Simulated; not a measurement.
# A bilayer of two GaSb sheets of the honeycomb type, the upper one turned by 180 degrees about the normal: two sheets slid over each other, part 2 of 2

Aim: map the energy of a bilayer of two GaSb sheets of the honeycomb type, the upper one turned by 180 degrees about the normal (4 atoms in the cell) over two coordinates, and find its wells, ridges and stiffness.

DFT PBE+D3(BJ), scalar-relativistic, plane waves, PAW. The steps go on from the part before.

### Step 9. The run at (0/6, 1/6) of the map's two axes

Contents of input.yaml:

```yaml
crystal:
  lattice:
    - [4.3491655058, 0.0, 0.0]
    - [-2.1745827529, 3.7664878133, 0.0]
    - [0.0, 0.0, 18.9102907523]
  atoms:
    - { symbol: Ga, position: [0.3333333333, 0.6666666667, 0.2847523921] }
    - { symbol: Sb, position: [0.6666666667, 0.3333333333, 0.2379656695] }
    - { symbol: Ga, position: [0.6666666667, 0.5, 0.4740108376] }
    - { symbol: Sb, position: [0.3333333333, 0.8333333333, 0.4344145403] }
basis:
  ecutwfc: 420
kpoints:
  mp_grid: { grid: [6, 6, 1] }
hamiltonian:
  xc: pbe
  pseudopotentials: { kind: paw, paw: { folder: soft_1 } }
  dispersion: d3bj
scf:
  occupations: { method: gaussian, width: 0.05 }
output:
  forces: true
  eigenvalues: true
relax:
  adjacent_minimum: "off"
  f_tol: 0.003
  max_steps: 20
  constraints: [{ site: 1 }, { sites: [0, 2, 3], fix: xy }]
efield:
  axis: 3
  dipole_correction: true
  ramp_width: 0.04
```

Run with:

```console
dft run input.yaml --threads 1 --pin off --max-ram 3072MiB --backend cpu --events-out ev --progress --plain --runs-dir out
```

Standard output (excerpt; [...] marks lines left out):

```text
[...]
relax step   5: F+E_penalty+E_count = -20535.34705116 eV  Δ(F+E_penalty+E_count) = -5.107e-6 eV  max|allowed force component| = 2.507e-4 eV/Å  Δτ_max = 0.0017 Å  (5 SCF iters, accepted)
SCF converged after 5 iterations
Free energy (F): -20535.347051 eV
[...]
E sigma→0 (E₀):  -20535.346744 eV
Entropy (-TS):   -0.000614 eV (-0.154 meV/atom)
Fermi energy:    0.079619 eV
Dipole field:    D = 0.067618 V/Å  (p = 0.115755 e·Å, saw-weighted, corrected)
Work function:   Φ+ = 3.7697 eV   Φ− = 5.0484 eV
Levels:          The Fermi level and band energies are counted from a zero that moves with the ramp; work functions are not
[...]
--- Forces (eV/Å), atoms counted from 1 ---
  atom   1  Ga     0.10344157    -0.03474409     0.00002254
  atom   2  Sb    -0.07618972     0.07606234    -0.00011726
  atom   3  Ga    -0.04019114     0.12374867    -0.00017592
  atom   4  Sb     0.01293952    -0.16506708     0.00025073
[...]
--- Band table (eV; the first three rows and the last of 20) ---
[...]
--- Relaxed structure (5 steps of the walk, 5 accepted, 0 SCFs on fresh bases) ---
  F+E_penalty+E_count = -20535.34705116 eV   max|allowed force component| = 2.507e-4 eV/Å
  atoms:
    - { symbol: Ga, position: [0.3333333333, 0.6666666667, 0.2841980770922489] }
    - { symbol: Sb, position: [0.6666666667, 0.3333333332999999, 0.23796566950000003] }
    - { symbol: Ga, position: [0.6666666667, 0.49999999999999994, 0.46809552535302623] }
    - { symbol: Sb, position: [0.3333333332999999, 0.8333333332999999, 0.4276068664299] }
```

Wall time 81 s (1 thread of Intel Xeon Platinum 8259CL at 2.50GHz (Skylake/Cascade Lake), shared host); peak memory 0.6 GiB.

Over 5 steps the energy fell by 0.013 eV, and no atom moved more than 0.13 Å.

From the log: work function 3.77 eV (top face), 5.05 eV (bottom face); dipole along +c 0.116 e·Å per cell.

### Step 10. The run at (0/6, 3/6) of the map's two axes

Edit input.yaml of step 9 so:

```diff
@@ -6,6 +6,6 @@
   atoms:
-    - { symbol: Ga, position: [0.3333333333, 0.6666666667, 0.2847523921] }
+    - { symbol: Ga, position: [0.3333333333, 0.6666666667, 0.285351799] }
     - { symbol: Sb, position: [0.6666666667, 0.3333333333, 0.2379656695] }
-    - { symbol: Ga, position: [0.6666666667, 0.5, 0.4740108376] }
-    - { symbol: Sb, position: [0.3333333333, 0.8333333333, 0.4344145403] }
+    - { symbol: Ga, position: [0.6666666667, 0.8333333333, 0.4611079906] }
+    - { symbol: Sb, position: [0.3333333333, 1.1666666667, 0.4126756131] }
 basis:
```

Run with:

```console
dft run input.yaml --threads 1 --pin off --max-ram 3072MiB --backend cpu --events-out ev --progress --plain --runs-dir out
```

Standard output (excerpt; [...] marks lines left out):

```text
[...]
relax step   5: F+E_penalty+E_count = -20535.31235142 eV  Δ(F+E_penalty+E_count) = -5.197e-5 eV  max|allowed force component| = 1.717e-3 eV/Å  Δτ_max = 0.0071 Å  (7 SCF iters, accepted)
SCF converged after 7 iterations
Free energy (F): -20535.312351 eV
[...]
E sigma→0 (E₀):  -20535.312351 eV
Entropy (-TS):   -0.000001 eV (-0.000 meV/atom)
Fermi energy:    0.108871 eV
Dipole field:    D = 0.018777 V/Å  (p = 0.032145 e·Å, saw-weighted, corrected)
Work function:   Φ+ = 4.1937 eV   Φ− = 4.5487 eV
Levels:          The Fermi level and band energies are counted from a zero that moves with the ramp; work functions are not
[...]
--- Forces (eV/Å), atoms counted from 1 ---
  atom   1  Ga    -0.21184855    -0.12231082    -0.00171731
  atom   2  Sb     0.29618654     0.17100338     0.00217275
  atom   3  Ga     0.10159223     0.05865430    -0.00051022
  atom   4  Sb    -0.18593071    -0.10734714     0.00006755
[...]
--- Band table (eV; the first three rows and the last of 13) ---
[...]
--- Relaxed structure (5 steps of the walk, 5 accepted, 0 SCFs on fresh bases) ---
  F+E_penalty+E_count = -20535.31235142 eV   max|allowed force component| = 1.717e-3 eV/Å
  atoms:
    - { symbol: Ga, position: [0.33333333330000003, 0.6666666666500002, 0.29012051053689397] }
    - { symbol: Sb, position: [0.6666666667000001, 0.3333333333500001, 0.23796566950000006] }
    - { symbol: Ga, position: [0.6666666667000001, 0.8333333333500001, 0.4587164984482051] }
    - { symbol: Sb, position: [0.3333333333, 1.16666666665, 0.4044310885359346] }
```

Run time: 54 s. Hardware: 1 thread of Intel Xeon Platinum 8259CL at 2.50GHz (Skylake/Cascade Lake), shared host; peak memory 0.57 GiB.

Over 5 steps the energy fell by 0.028 eV, and no atom moved more than 0.16 Å.

This gives work function 4.19 eV (top face), 4.55 eV (bottom face); dipole along +c 0.032 e·Å per cell.

### Step 11. The run at (2/6, 1/6) of the map's two axes

Edit input.yaml of step 10 so:

```diff
@@ -8,4 +8,4 @@
     - { symbol: Sb, position: [0.6666666667, 0.3333333333, 0.2379656695] }
-    - { symbol: Ga, position: [0.6666666667, 0.8333333333, 0.4611079906] }
-    - { symbol: Sb, position: [0.3333333333, 1.1666666667, 0.4126756131] }
+    - { symbol: Ga, position: [1.0, 0.5, 0.4611079906] }
+    - { symbol: Sb, position: [0.6666666667, 0.8333333333, 0.4126756131] }
 basis:
```

Run with:

```console
dft run input.yaml --threads 1 --pin off --max-ram 3072MiB --backend cpu --events-out ev --progress --plain --runs-dir out
```

Standard output (excerpt; [...] marks lines left out):

```text
[...]
relax step   5: F+E_penalty+E_count = -20535.36004058 eV  Δ(F+E_penalty+E_count) = -2.704e-6 eV  max|allowed force component| = 1.610e-3 eV/Å  Δτ_max = 0.0019 Å  (5 SCF iters, accepted)
SCF converged after 5 iterations
Free energy (F): -20535.360041 eV
[...]
E sigma→0 (E₀):  -20535.359028 eV
Entropy (-TS):   -0.002025 eV (-0.506 meV/atom)
Fermi energy:    0.051795 eV
Dipole field:    D = 0.045404 V/Å  (p = 0.077727 e·Å, saw-weighted, corrected)
Work function:   Φ+ = 3.9995 eV   Φ− = 4.8581 eV
Levels:          The Fermi level and band energies are counted from a zero that moves with the ramp; work functions are not
[...]
--- Forces (eV/Å), atoms counted from 1 ---
  atom   1  Ga    -0.02022705    -0.01167809     0.00160998
  atom   2  Sb     0.01043712     0.00602587    -0.00103028
  atom   3  Ga     0.07117607     0.04109352     0.00052224
  atom   4  Sb    -0.06138673    -0.03544164    -0.00109199
[...]
--- Band table (eV; the first three rows and the last of 13) ---
[...]
--- Relaxed structure (5 steps of the walk, 5 accepted, 0 SCFs on fresh bases) ---
  F+E_penalty+E_count = -20535.36004058 eV   max|allowed force component| = 1.610e-3 eV/Å
  atoms:
    - { symbol: Ga, position: [0.33333333330000003, 0.6666666666500002, 0.28486595776123214] }
    - { symbol: Sb, position: [0.6666666667000001, 0.3333333333500001, 0.23796566950000006] }
    - { symbol: Ga, position: [1.0000000000000002, 0.5000000000000001, 0.461998632977492] }
    - { symbol: Sb, position: [0.6666666667000001, 0.8333333333500001, 0.41799900847712596] }
```

Run time: 55 s. Hardware: 1 thread of Intel Xeon Platinum 8259CL at 2.50GHz (Skylake/Cascade Lake), shared host; peak memory 0.55 GiB.

The relaxation lowered the energy by 0.018 eV over 5 steps; the largest move was 0.10 Å.

Read from this run: work function 4.00 eV (top face), 4.86 eV (bottom face); gap on the mesh 0.03 eV, too small against the smearing to count; dipole along +c 0.078 e·Å per cell.

### Step 12. Grid point (1/6, 4/6) of the map's two axes

Edit input.yaml of step 11 so:

```diff
@@ -8,4 +8,4 @@
     - { symbol: Sb, position: [0.6666666667, 0.3333333333, 0.2379656695] }
-    - { symbol: Ga, position: [1.0, 0.5, 0.4611079906] }
-    - { symbol: Sb, position: [0.6666666667, 0.8333333333, 0.4126756131] }
+    - { symbol: Ga, position: [0.8333333333, 1.0, 0.4611079906] }
+    - { symbol: Sb, position: [0.5, 1.3333333333, 0.4126756131] }
 basis:
```

Run with:

```console
dft run input.yaml --threads 1 --pin off --max-ram 3072MiB --backend cpu --events-out ev --progress --plain --runs-dir out
```

Standard output:

```text
Warning: RAYON_NUM_THREADS=1 ignored (pool sized by the plan → 1); use --threads N
Engine: dft, x86_64-unknown-linux-gnu
Pseudopotentials: kind: paw
Pseudopotential: Ga, paw, valence charge 13, recommended cutoff 420 eV (normal), <dir>
Pseudopotential: Sb, paw, valence charge 15, recommended cutoff 420 eV (normal), <dir>
Functional definition: PBE
  parameter kappa = 0.804
  parameter beta = 0.06672455060314922
  exchange = pbe_x(kappa = kappa, mu = beta*pi^2/3)
  correlation = pbe_c(beta = beta)
Crystal: 4 atoms, lattice volume = 309.771 Å³
Basis set: ecut = 420 eV, 6069 PW (Γ), exchange–correlation on 60×60×256 points (8 copies of the dense FFT grid, shifted against one another)
Bands: 34, of which v1, the nominal top of the filled ones, is band 28 counted from 1 (27 counted from 0)
Symmetry: 1 space group operations
Space group: P1 (ITA 1), of the structure as read, at distance tolerance 6.8e-5 Å
k-points: 20 of 36 (time reversal used)
Non-local potential: Ga, projectors of the file, l = 0: 2, l = 1: 2, l = 2: 3, l = 3: 1
Non-local potential: Sb, projectors of the file, l = 0: 2, l = 1: 2, l = 2: 2, l = 3: 1
PAW form: soft (Blöchl's): semilocal exchange-correlation on the pseudo side does not see the compensation charge
PAW one-centre angular grid: Ga, 590 points (default); XC on 64 Gauss nodes
PAW one-centre angular grid: Sb, 590 points (default); XC on 64 Gauss nodes
Initial density: superposition of atomic densities (neutral atoms: chi_scale 0, normalization atom)
Initial wavefunctions: pseudopotential atomic-orbital guess
Functional: x = pbe(κ = 0.804, μ = 0.2195149727645171), c = pbe(β = 0.06672455060314922)
iter 1 solved again at ethr=1.29e-3 eV; its pass at ethr=3.10e-3 eV (dr2=7.22e-1 eV) is discarded
SCF iter   1: F=—  HF=-20535.302339 eV  |F-HF|=—  |Δ(HF+E_count)|=         —  Δρ=1.40e-2  dr2=7.32e-1  ethr=1.29e-3  p=-0.000 e·Å  D=-4.35e-6 V/Å  ΔV_dip=0.00 eV  dr2_dipole=1.80e-2  V_vac-E_F(+/−)=5.11/5.11 eV  ⟨swp⟩=1.0  Hψ=3880  notcnv=0
efield: sawtooth ramp at fractional position 0.8295 (placed from the atoms, in the widest stretch of the axis that holds none; the zero of the levels goes with the place), width 0.0400; the density the first Hamiltonian is built on has a dipole p = -0.000 e·Å; the dipole correction subtracts the counter field D = -4.35e-6 V/Å, which shifts the + side's vacuum level by +0.00 eV against the − side's; the planar-averaged density in the ramp window peaks in size at 3.6e-6 e/Å³
preconditioner: auto → LDOS  [insulator: Δε(μ)=0.175 eV  Ē_g=12.978 eV  σ=0.050 eV  W_gap=0.50  n_scr=54 (ndim 8)  ℏωp=12.7 eV  f_vac=0.581  D(μ)=1.29/eV (n_scr^D=4)  ε∞_Penn≈2.0  β→1.0]
SCF iter   2: F=—  HF=-20535.235290 eV  |F-HF|=—  |Δ(HF+E_count)|=   6.70e-2  Δρ=6.05e-3  dr2=1.07e-1  ethr=1.29e-3  p=0.033 e·Å  D=1.90e-2 V/Å  ΔV_dip=-0.36 eV  dr2_dipole=9.36e-3  V_vac-E_F(+/−)=4.15/4.51 eV  ⟨swp⟩=4.2  Hψ=1391  notcnv=0  defer=2
SCF iter   3: F=—  HF=-20535.222992 eV  |F-HF|=—  |Δ(HF+E_count)|=   1.23e-2  Δρ=3.89e-3  dr2=3.53e-2  ethr=1.91e-4  p=0.015 e·Å  D=8.94e-3 V/Å  ΔV_dip=-0.17 eV  dr2_dipole=9.24e-4  V_vac-E_F(+/−)=4.22/4.39 eV  ⟨swp⟩=3.0  Hψ=1357  notcnv=0  defer=28
SCF iter   4: F=—  HF=-20535.192267 eV  |F-HF|=—  |Δ(HF+E_count)|=   3.07e-2  Δρ=1.12e-3  dr2=4.68e-3  ethr=6.31e-5  p=0.015 e·Å  D=8.78e-3 V/Å  ΔV_dip=-0.17 eV  dr2_dipole=4.10e-4  V_vac-E_F(+/−)=4.20/4.36 eV  ⟨swp⟩=2.0  Hψ=1111  notcnv=0  defer=29
SCF iter   5: F=—  HF=-20535.190011 eV  |F-HF|=—  |Δ(HF+E_count)|=   2.26e-3  Δρ=3.30e-4  dr2=3.36e-4  ethr=8.36e-6  p=0.017 e·Å  D=9.66e-3 V/Å  ΔV_dip=-0.18 eV  dr2_dipole=2.09e-5  V_vac-E_F(+/−)=4.16/4.35 eV  ⟨swp⟩=2.0  Hψ=1012  notcnv=0  defer=29
SCF iter   6: F=—  HF=-20535.189846 eV  |F-HF|=—  |Δ(HF+E_count)|=   1.65e-4  Δρ=6.75e-5  dr2=1.45e-5  ethr=6.01e-7  p=0.017 e·Å  D=9.72e-3 V/Å  ΔV_dip=-0.18 eV  dr2_dipole=3.66e-8  V_vac-E_F(+/−)=4.15/4.33 eV  ⟨swp⟩=2.0  Hψ=1012  notcnv=0  defer=29
SCF iter   7: F=—  HF=-20535.189915 eV  |F-HF|=—  |Δ(HF+E_count)|=   6.94e-5  Δρ=1.60e-5  dr2=1.07e-6  ethr=2.60e-8  p=0.016 e·Å  D=9.63e-3 V/Å  ΔV_dip=-0.18 eV  dr2_dipole=2.40e-9  V_vac-E_F(+/−)=4.15/4.33 eV  ⟨swp⟩=2.0  Hψ=1219  notcnv=0  defer=29
iter 8 did not close the SCF: its close was put off until two iterations running show no level that it waits for move by more than its bar (scf_convergence_deferred on its scf_iter line)
SCF iter   8: F=-20535.189915 eV  HF=-20535.189915 eV  |F-HF|=7.15e-8  |Δ(HF+E_count)|=   7.19e-9  Δρ=5.65e-6  dr2=9.18e-8  ethr=4.02e-10  p=0.016 e·Å  D=9.62e-3 V/Å  ΔV_dip=-0.18 eV  dr2_dipole=1.75e-10  V_vac-E_F(+/−)=4.15/4.33 eV  ⟨swp⟩=12.9  Hψ=3528  notcnv=0
iter 9 did not close the SCF: its close was put off until two iterations running show no level that it waits for move by more than its bar (scf_convergence_deferred on its scf_iter line)
SCF iter   9: F=-20535.189915 eV  HF=-20535.189915 eV  |F-HF|=2.71e-9  |Δ(HF+E_count)|=   7.64e-9  Δρ=1.83e-6  dr2=1.43e-8  ethr=1.64e-10  p=0.016 e·Å  D=9.61e-3 V/Å  ΔV_dip=-0.18 eV  dr2_dipole=2.82e-9  V_vac-E_F(+/−)=4.15/4.33 eV  ⟨swp⟩=3.5  Hψ=2556  notcnv=0
SCF iter  10: F=-20535.189915 eV  HF=-20535.189915 eV  |F-HF|=4.36e-9  |Δ(HF+E_count)|=   1.05e-8  Δρ=5.63e-7  dr2=1.36e-9  ethr=2.56e-11  p=0.016 e·Å  D=9.60e-3 V/Å  ΔV_dip=-0.18 eV  dr2_dipole=2.10e-10  V_vac-E_F(+/−)=4.15/4.33 eV  ⟨swp⟩=2.9  Hψ=2299  notcnv=0
SCF 1 converged in 10 iterations: F = -20535.189915 eV  dr2 = 1.36e-9
relax step   1: F+E_penalty+E_count = -20535.18991546 eV  Δ(F+E_penalty+E_count) = +0.000e0 eV  max|allowed force component| = 2.673e-1 eV/Å  Δτ_max = 0.0000 Å  (10 SCF iters, dr2 threshold 2.25e-7 eV, accepted)
[... from here on, the SCF cycles and remarks between the steps are left out ...]
relax step   2: F+E_penalty+E_count = -20535.22689101 eV  Δ(F+E_penalty+E_count) = -3.698e-2 eV  max|allowed force component| = 1.717e-1 eV/Å  Δτ_max = 0.1934 Å  (7 SCF iters, dr2 threshold 4.46e-6 eV, accepted)
relax step   3: F+E_penalty+E_count = -20535.22331477 eV  Δ(F+E_penalty+E_count) = +3.576e-3 eV  max|allowed force component| = 1.981e-1 eV/Å  Δτ_max = 0.1948 Å  (7 SCF iters, dr2 threshold 1.84e-6 eV, rejected (line search))
relax step   4: F+E_penalty+E_count = -20535.23425563 eV  Δ(F+E_penalty+E_count) = -7.365e-3 eV  max|allowed force component| = 9.948e-2 eV/Å  Δτ_max = 0.0937 Å  (7 SCF iters, dr2 threshold 1.00e-7 eV, accepted)
relax step   5: F+E_penalty+E_count = -20535.23469954 eV  Δ(F+E_penalty+E_count) = -4.439e-4 eV  max|allowed force component| = 4.604e-2 eV/Å  Δτ_max = 0.0791 Å  (5 SCF iters, dr2 threshold 3.32e-6 eV, accepted)
relax step   6: F+E_penalty+E_count = -20535.23648397 eV  Δ(F+E_penalty+E_count) = -1.784e-3 eV  max|allowed force component| = 7.517e-3 eV/Å  Δτ_max = 0.0334 Å  (5 SCF iters, dr2 threshold 4.54e-7 eV, accepted)
relax step   7: F+E_penalty+E_count = -20535.23649613 eV  Δ(F+E_penalty+E_count) = -1.217e-5 eV  max|allowed force component| = 1.548e-3 eV/Å  Δτ_max = 0.0031 Å  (5 SCF iters, accepted)
SCF converged after 5 iterations
Free energy (F): -20535.236496 eV
Harris-Foulkes:  -20535.236496 eV  (|F-HF|=3.22e-9)
Internal energy: -20535.235300 eV  (E = F + TS)
E sigma→0 (E₀):  -20535.235898 eV
Entropy (-TS):   -0.001197 eV (-0.299 meV/atom)
Fermi energy:    0.288644 eV
Dipole field:    D = -0.005712 V/Å  (p = -0.009778 e·Å, saw-weighted, corrected)
Work function:   Φ+ = 4.2314 eV   Φ− = 4.1234 eV
Levels:          The Fermi level and band energies are counted from a zero that moves with the ramp; work functions are not
--- Per-component energies (eV) ---
  E_band       = -934.126029
  E_kinetic    = 546.228508
  E_local      = -32052.799730  (includes V_loc(G=0)·N_el)
  E_nonlocal   = 586.668480
  E_hartree    = 15893.324586
  E_xc         = -322.822375
  E_vxc        = -290.935032  (∫ρ·V_xc dr)
  E_paw        = -13060.342819  (= ΣΔE_a)
  E_vpaw       = -1509.910507  (= ΣTr[D̂ρ^β])
  E_aug_tail   = -0.000123  (compensation charges beyond the density's cutoff)
  E_efield     = 0.000028  (sawtooth field / dipole correction)
  E_vefield    = -0.025420  (∫n·V_field dr)
  E_ewald      = 7875.451667
  E_disp       = -0.943522  (pairwise vdW)
  E_smearing   = -0.001197  (= −TS)
  E_closure    = 0.000000  (closes the sum)
  Σ components = -20535.236496   (vs F -20535.236496, Δ=0.00e0)
--- Forces (eV/Å), atoms counted from 1 ---
  atom   1  Ga    -0.22006678     0.03300968     0.00154834
  atom   2  Sb     0.45106886    -0.14370645    -0.00167375
  atom   3  Ga     0.28343474    -0.07959810     0.00024825
  atom   4  Sb    -0.51443705     0.19029551    -0.00008890
  max |Σ_I F_I| component: 3.39e-5 eV/Å
--- Band table (eV; the first three rows and the last of 20) ---
  k-point 0: bands = ["-28.6868", "-28.6444", "-28.6296", "-28.6144", "-28.6128", "-28.5924", "-28.5727", "-28.5634", "-28.5061", "-28.5015", "-14.7858", "-14.7767", "-14.7585", "-14.7459", "-14.7349", "-14.4221", "-14.4155", "-14.3913", "-14.3826", "-14.3665", "-11.0932", "-9.4869", "-4.7807", "-2.0726", "-1.0358", "-0.3742", "-0.2944", "0.2084", "0.8375", "1.3995", "2.1694", "3.0711", "3.5366", "3.7246"]
[... 3 lines left out ...]
--- Relaxed structure (7 steps of the walk, 6 accepted, 0 SCFs on fresh bases) ---
  F+E_penalty+E_count = -20535.23649613 eV   max|allowed force component| = 1.548e-3 eV/Å
  atoms:
    - { symbol: Ga, position: [0.3333333333, 0.6666666667, 0.29059234006213747] }
    - { symbol: Sb, position: [0.6666666667, 0.3333333332999999, 0.23796566950000003] }
    - { symbol: Ga, position: [0.8333333332999999, 0.9999999999999999, 0.46105884810552933] }
    - { symbol: Sb, position: [0.5, 1.3333333333, 0.39981684578979104] }
```

Run time: 1.9 min. Hardware: 1 thread of Intel Xeon Platinum 8259CL at 2.50GHz (Skylake/Cascade Lake), shared host; peak memory 0.6 GiB.

Step by step:

| step | E - E(step 1) (eV/cell) | largest force component (eV/Å) |
| --- | --- | --- |
| 1 | 0.0000 | 0.2673 |
| 2 | -0.0370 | 0.1717 |
| 3 | -0.0334 | 0.1981 |
| 4 | -0.0443 | 0.0995 |
| 5 | -0.0448 | 0.0460 |
| 6 | -0.0466 | 0.0075 |
| 7 | -0.0466 | 0.0015 |

Step 1 is the start. Step 3 was tried and not accepted.

Read from this run: work function 4.23 eV (top face), 4.12 eV (bottom face); gap on the mesh 0.08 eV, too small against the smearing to count; dipole along +c -0.010 e·Å per cell.

### Step 13. All points together

10 points were computed, 26 more follow by symmetry. Energies in mJ/m², from the lowest computed point:

```csv
"slide of the upper layer along the second cell vector, from Sb4 above Ga1 ↓, slide of the upper layer along the first cell vector, from Sb4 above Ga1 →",0/6,1/6,2/6,3/6,4/6,5/6
5/6,13,67,121,121,67,13
4/6,24,121,295,121,24,0
3/6,47,121,121,47,26,26
2/6,24,67,24,26,52,26
1/6,13,13,0,26,26,0
0/6,15,13,24,47,24,13
```

On the same grid, band gap on the k-mesh (eV):

| slide of the upper layer along the second cell vector, from Sb4 above Ga1 ↓, slide of the upper layer along the first cell vector, from Sb4 above Ga1 → | 0/6 | 1/6 | 2/6 | 3/6 | 4/6 | 5/6 |
| --- | --- | --- | --- | --- | --- | --- |
| 5/6 | 0.000 | 0.041 | 0.085 | 0.085 | 0.041 | 0.000 |
| 4/6 | 0.198 | 0.085 | 0.000 | 0.085 | 0.198 | 0.025 |
| 3/6 | 0.000 | 0.085 | 0.085 | 0.000 | 0.025 | 0.025 |
| 2/6 | 0.198 | 0.041 | 0.198 | 0.025 | 0.000 | 0.025 |
| 1/6 | 0.000 | 0.000 | 0.025 | 0.025 | 0.025 | 0.025 |
| 0/6 | 0.000 | 0.000 | 0.198 | 0.000 | 0.198 | 0.000 |

Energy (mJ/m²) at eleven even steps along the easiest path on the interpolated surface, from (2/6, 1/6) of the map's two axes: −1, 1, 3, 4, 8, 13, 10, 4, 3, 2, −1.

### Step 14. Results

This closing draws on all 2 parts.

| quantity | value |
| --- | --- |
| lowest point | (2/6, 1/6) of the map's two axes |
| highest computed point | (2/6, 4/6) of the map's two axes, 295 mJ/m² above the lowest |
| lowest point against the two layers apart | -0.508 eV |
| band gap on the k-mesh (eV) | 0.000 at (0/6, 0/6) of the map's two axes to 0.198 at (0/6, 2/6) of the map's two axes; 0.025 at the lowest point |
| time for all points | 12 min on 1 thread, shared host |
| step 6, run with mp_grid.grid [1, 1, 1] (against step 5) | converged, 24 SCF cycles; not a sound result |

What this shows: The lowest computed point is at (2/6, 1/6) of the map's two axes; the map holds 3 wells of about this depth. The grid shows no well of another kind. The highest computed point, (2/6, 4/6) of the map's two axes, lies 295 mJ/m² above the lowest. On the interpolated surface the easiest way out of the lowest well to a well of the same energy at (5/6, 4/6) of the map's two axes passes a barrier of about 13 mJ/m². The gap on the mesh closes on part of the grid. These runs have no spin-orbit coupling; with Sb it would split and shift bands.
